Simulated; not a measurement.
# CH3ClSb: vertical and adiabatic energies of changing the electron count from a Python script

A script is to give vertical and adiabatic energies of changing the electron count; the system is CH3ClSb.

Computed with an electronic-structure code, driven from Python. Level of theory: PBE+D4/def2-SVP.

## 1. The structure

Bond lengths: C1–Sb2 2.126 Å, Sb2–Cl3 2.387 Å, C1–H4 1.079 Å, C1–H5 1.094 Å, C1–H6 1.185 Å. Angles: C1–Sb2–Cl3 89.8°, Sb2–C1–H4 112.6°, Sb2–C1–H5 113.6°, Sb2–C1–H6 109.1°, H4–C1–H5 106.8°, H4–C1–H6 108.2°, H5–C1–H6 106.2°.

ch3clsb.xyz, read by the script:

```xyz
6

C    -0.29170    0.46360   -0.28230
Sb   -0.08940   -0.58580    1.55520
Cl    1.49860   -2.04700    0.53450
H    -0.62380   -0.17150   -1.08870
H     0.63260    0.94290   -0.61750
H    -1.08430    1.33380   -0.14740
```

## 2. Script

Input file run_adiabatic.py:

```python
import itertools
import logging
import sys

import dft
from ase.data import atomic_numbers, covalent_radii
import numpy as np

logging.basicConfig(stream=sys.stdout, format='%(levelname)s %(message)s')
log = logging.getLogger('calc')
log.setLevel(logging.INFO)

BASIS_SET = 'def2-SVP'
FUNCTIONAL = 'pbe'
DISPERSION = 'd4'
NET_CHARGE = 1


def main() -> None:
    ch3clsb = dft.Crystal.molecule_from_extxyz('ch3clsb.xyz')

    base = ch3clsb.calculation()
    base = base.basis(gaussian=BASIS_SET)
    base = base.functional(FUNCTIONAL, dispersion=DISPERSION).spin('collinear', total=1)
    base = base.accuracy('medium')
    symbols = [site.symbol for site in ch3clsb.cartesian_sites]
    start = np.array([site.position_ang for site in ch3clsb.cartesian_sites], dtype=float)
    data = base.relax(force_tolerance=0.01).run().report
    end = np.array(data['positions_ang'])

    minimum = dft.Crystal.molecule()
    for symbol, place in zip(symbols, end):
        minimum = minimum.atom(symbol, place.tolist())
    ion = (
        minimum.calculation()
        .basis(gaussian=BASIS_SET)
        .functional(FUNCTIONAL, dispersion=DISPERSION)
        .accuracy('medium')
        .charge(NET_CHARGE)
    )
    vertical = ion.run().report
    settled = ion.relax(force_tolerance=0.01, max_steps=80).run().report
    log.info(f'vertical ionisation energy   {vertical["free_energy_ev"] - data["free_energy_ev"]:.3f} eV')
    log.info(f'adiabatic, no zero point     {settled["free_energy_ev"] - data["free_energy_ev"]:.3f} eV')
    log.info(f'relaxation energy of the ion {vertical["free_energy_ev"] - settled["free_energy_ev"]:.3f} eV')
    ionised = np.array(settled['positions_ang'])
    radius = [covalent_radii[atomic_numbers[s]] for s in symbols]
    span = lambda where, i, j: np.linalg.norm(where[i] - where[j])
    bonded = [(i, j) for i, j in itertools.combinations(range(len(symbols)), 2) if min(span(end, i, j), span(ionised, i, j)) < 1.2 * (radius[i] + radius[j])]
    log.info('pair        before    after (A)')
    for i, j in bonded:
        print(f'{symbols[i]}{i}-{symbols[j]}{j}'.ljust(10), f'{span(end, i, j):8.4f} {span(ionised, i, j):8.4f}')
    for first, second in list(itertools.combinations(bonded, 2)):
        shared = set(first) & set(second)
        if shared and symbols[(j := shared.pop())] != 'H':
            i, k = sorted((set(first) | set(second)) - {j})
            u, v = ionised[i] - ionised[j], ionised[k] - ionised[j]
            angle = np.degrees(np.arccos(np.clip(u @ v / np.linalg.norm(u) / np.linalg.norm(v), -1, 1)))
            log.info(f'final angle {symbols[i]}{i}-{symbols[j]}{j}-{symbols[k]}{k}: {angle:.2f} deg')


if __name__ == '__main__':
    main()
```

## 3. The calls as engine input

The package turns the script's settings into the engine's input (first run):

```yaml
crystal:
  periodic: [false, false, false]
  atoms:
    - { symbol: C, position_ang: [-0.2917, 0.4636, -0.2823] }
    - { symbol: Sb, position_ang: [-0.0894, -0.5858, 1.5552] }
    - { symbol: Cl, position_ang: [1.4986, -2.047, 0.5345] }
    - { symbol: H, position_ang: [-0.6238, -0.1715, -1.0887] }
    - { symbol: H, position_ang: [0.6326, 0.9429, -0.6175] }
    - { symbol: H, position_ang: [-1.0843, 1.3338, -0.1474] }
accuracy: medium
basis:
  gaussian:
    orbitals: def2-SVP
hamiltonian:
  xc: pbe
  dispersion: d4
magnetization:
  spin_polarized: true
  initial_magnetization: 1.0
relax:
  f_tol: 0.01
```

## 4. The run

Run with:

```console
python run_adiabatic.py
```

Standard output:

```text
INFO vertical ionisation energy   7.854 eV
INFO adiabatic, no zero point     7.777 eV
INFO relaxation energy of the ion 0.077 eV
INFO pair        before    after (A)
C0-Sb1       2.1903   2.1377
C0-H3        1.1072   1.1130
C0-H4        1.1072   1.1132
C0-H5        1.1083   1.1082
Sb1-Cl2      2.4063   2.3223
INFO final angle Sb1-C0-H3: 108.95 deg
INFO final angle Sb1-C0-H4: 108.84 deg
INFO final angle Sb1-C0-H5: 110.08 deg
INFO final angle C0-Sb1-Cl2: 96.72 deg
INFO final angle H3-C0-H4: 107.51 deg
INFO final angle H3-C0-H5: 110.74 deg
INFO final angle H4-C0-H5: 110.65 deg
```

Wall time 37 s (1 thread of Arm Neoverse V2, shared host); peak memory 0.22 GiB.

## 5. Inputs of later runs

The engine's inputs for the other runs:

Run 2, against run 1:

```diff
@@ -4,6 +4,6 @@
-    - { symbol: C, position_ang: [-0.2917, 0.4636, -0.2823] }
-    - { symbol: Sb, position_ang: [-0.0894, -0.5858, 1.5552] }
-    - { symbol: Cl, position_ang: [1.4986, -2.047, 0.5345] }
-    - { symbol: H, position_ang: [-0.6238, -0.1715, -1.0887] }
-    - { symbol: H, position_ang: [0.6326, 0.9429, -0.6175] }
-    - { symbol: H, position_ang: [-1.0843, 1.3338, -0.1474] }
+    - { symbol: C, position_ang: [-0.32766160040999026, 0.5243360101880196, -0.3128415359066417] }
+    - { symbol: Sb, position_ang: [-0.06633067835001241, -0.6101101465135927, 1.5424482481265473] }
+    - { symbol: Cl, position_ang: [1.5503106802604252, -2.1204629491433695, 0.5961212845285969] }
+    - { symbol: H, position_ang: [-0.6782245626488856, -0.15532316487658046, -1.1134950825600298] }
+    - { symbol: H, position_ang: [0.6399719613659761, 0.9725468428451717, -0.6106268436392754] }
+    - { symbol: H, position_ang: [-1.0760658002175132, 1.3250134075003517, -0.1478060705491978] }
@@ -17,5 +17 @@
-magnetization:
-  spin_polarized: true
-  initial_magnetization: 1.0
-relax:
-  f_tol: 0.01
+total_charge: 1.0
```

Run 3, against run 1:

```diff
@@ -4,6 +4,6 @@
-    - { symbol: C, position_ang: [-0.2917, 0.4636, -0.2823] }
-    - { symbol: Sb, position_ang: [-0.0894, -0.5858, 1.5552] }
-    - { symbol: Cl, position_ang: [1.4986, -2.047, 0.5345] }
-    - { symbol: H, position_ang: [-0.6238, -0.1715, -1.0887] }
-    - { symbol: H, position_ang: [0.6326, 0.9429, -0.6175] }
-    - { symbol: H, position_ang: [-1.0843, 1.3338, -0.1474] }
+    - { symbol: C, position_ang: [-0.32766160040999026, 0.5243360101880196, -0.3128415359066417] }
+    - { symbol: Sb, position_ang: [-0.06633067835001241, -0.6101101465135927, 1.5424482481265473] }
+    - { symbol: Cl, position_ang: [1.5503106802604252, -2.1204629491433695, 0.5961212845285969] }
+    - { symbol: H, position_ang: [-0.6782245626488856, -0.15532316487658046, -1.1134950825600298] }
+    - { symbol: H, position_ang: [0.6399719613659761, 0.9725468428451717, -0.6106268436392754] }
+    - { symbol: H, position_ang: [-1.0760658002175132, 1.3250134075003517, -0.1478060705491978] }
@@ -17,3 +17 @@
-magnetization:
-  spin_polarized: true
-  initial_magnetization: 1.0
+total_charge: 1.0
@@ -21,0 +20 @@
+  max_steps: 80
```

## 6. Run by run

From the records of these 3 runs:

```tsv
run	kind of run	system	unpaired or total moment	energy (eV)	<S²>	SCF cycles in all	CPU time (s)
1	relaxation	CH3ClSb	1	-20135.2464	0.75	69	21
2	single point	CH3ClSb, charge +1	not set	-20127.3923	0.00	18	1.2
3	relaxation	CH3ClSb, charge +1	not set	-20127.4692	0.00	76	14
```

Totals carry meaning only in balanced differences at one level of theory.

## 7. How the relaxation of run 1 went

Relaxation path:

```
step  E - E(step 1) (eV)  largest force component (eV/Å)
   1              0.0000                          2.5112
   2             -0.1175                          0.5754
   3             -0.1482                          0.1749
   4             -0.1511                          0.0527
   5             -0.1514                          0.0163
   6             -0.1515                          0.0049
```

Step 1 is the start.

Before: Bond lengths: C1–Sb2 2.126 Å, Sb2–Cl3 2.387 Å, C1–H4 1.079 Å, C1–H5 1.094 Å, C1–H6 1.185 Å. Angles: C1–Sb2–Cl3 89.8°, Sb2–C1–H4 112.6°, Sb2–C1–H5 113.6°, Sb2–C1–H6 109.1°, H4–C1–H5 106.8°, H4–C1–H6 108.2°, H5–C1–H6 106.2°.

After: Bond lengths: C1–Sb2 2.190 Å, Sb2–Cl3 2.406 Å, C1–H4 1.107 Å, C1–H5 1.107 Å, C1–H6 1.108 Å. Angles: C1–Sb2–Cl3 94.1°, Sb2–C1–H4 109.4°, Sb2–C1–H5 109.5°, Sb2–C1–H6 109.2°, H4–C1–H5 109.3°, H4–C1–H6 109.7°, H5–C1–H6 109.7°.

## 8. How the relaxation of run 3 went

The steps of the relaxation:

| step | E - E(step 1) (eV) | largest force component (eV/Å) |
| --- | --- | --- |
| 1 | 0.0000 | 1.1240 |
| 2 | -0.0437 | 0.7332 |
| 3 | -0.0755 | 0.1014 |
| 4 | -0.0767 | 0.0494 |
| 5 | -0.0768 | 0.0228 |
| 6 | -0.0768 | 0.0200 |
| 7 | -0.0769 | 0.0038 |

Step 1 is the start.

Before: Bond lengths: C1–Sb2 2.190 Å, Sb2–Cl3 2.406 Å, C1–H4 1.107 Å, C1–H5 1.107 Å, C1–H6 1.108 Å. Angles: C1–Sb2–Cl3 94.1°, Sb2–C1–H4 109.4°, Sb2–C1–H5 109.5°, Sb2–C1–H6 109.2°, H4–C1–H5 109.3°, H4–C1–H6 109.7°, H5–C1–H6 109.7°.

After: Bond lengths: C1–Sb2 2.138 Å, Sb2–Cl3 2.322 Å, C1–H4 1.113 Å, C1–H5 1.113 Å, C1–H6 1.108 Å. Angles: C1–Sb2–Cl3 96.7°, Sb2–C1–H4 108.9°, Sb2–C1–H5 108.8°, Sb2–C1–H6 110.1°, H4–C1–H5 107.5°, H4–C1–H6 110.7°, H5–C1–H6 110.6°.

## 9. What came out

```
                                  quantity     value
                vertical ionisation energy  7.854 eV
adiabatic ionisation energy, no zero point  7.777 eV
                             runs compared         3
```

In words: The ionisation energy is a difference of two total energies at the neutral geometry; letting the ion relax lowers it by 0.08 eV. Run 1: After 5 moves the largest shift is 0.109 Å, of atom 3 (Cl). Run 3: The relaxation took 6 moves; the largest shift is 0.061 Å, of atom 2 (Sb). Notes:
- The energies are electronic: no zero-point or thermal terms, and the basis set is short of its limit. The product may relax into another structure. The relaxation finds the nearest minimum, so the adiabatic value is an upper bound.
- def2 sets replace the cores of elements past krypton by effective core potentials.
- The species is open-shell (spin multiplicity 2).
- Only the spin states typed were run; another state of an ion can lie lower, by up to an eV or two.
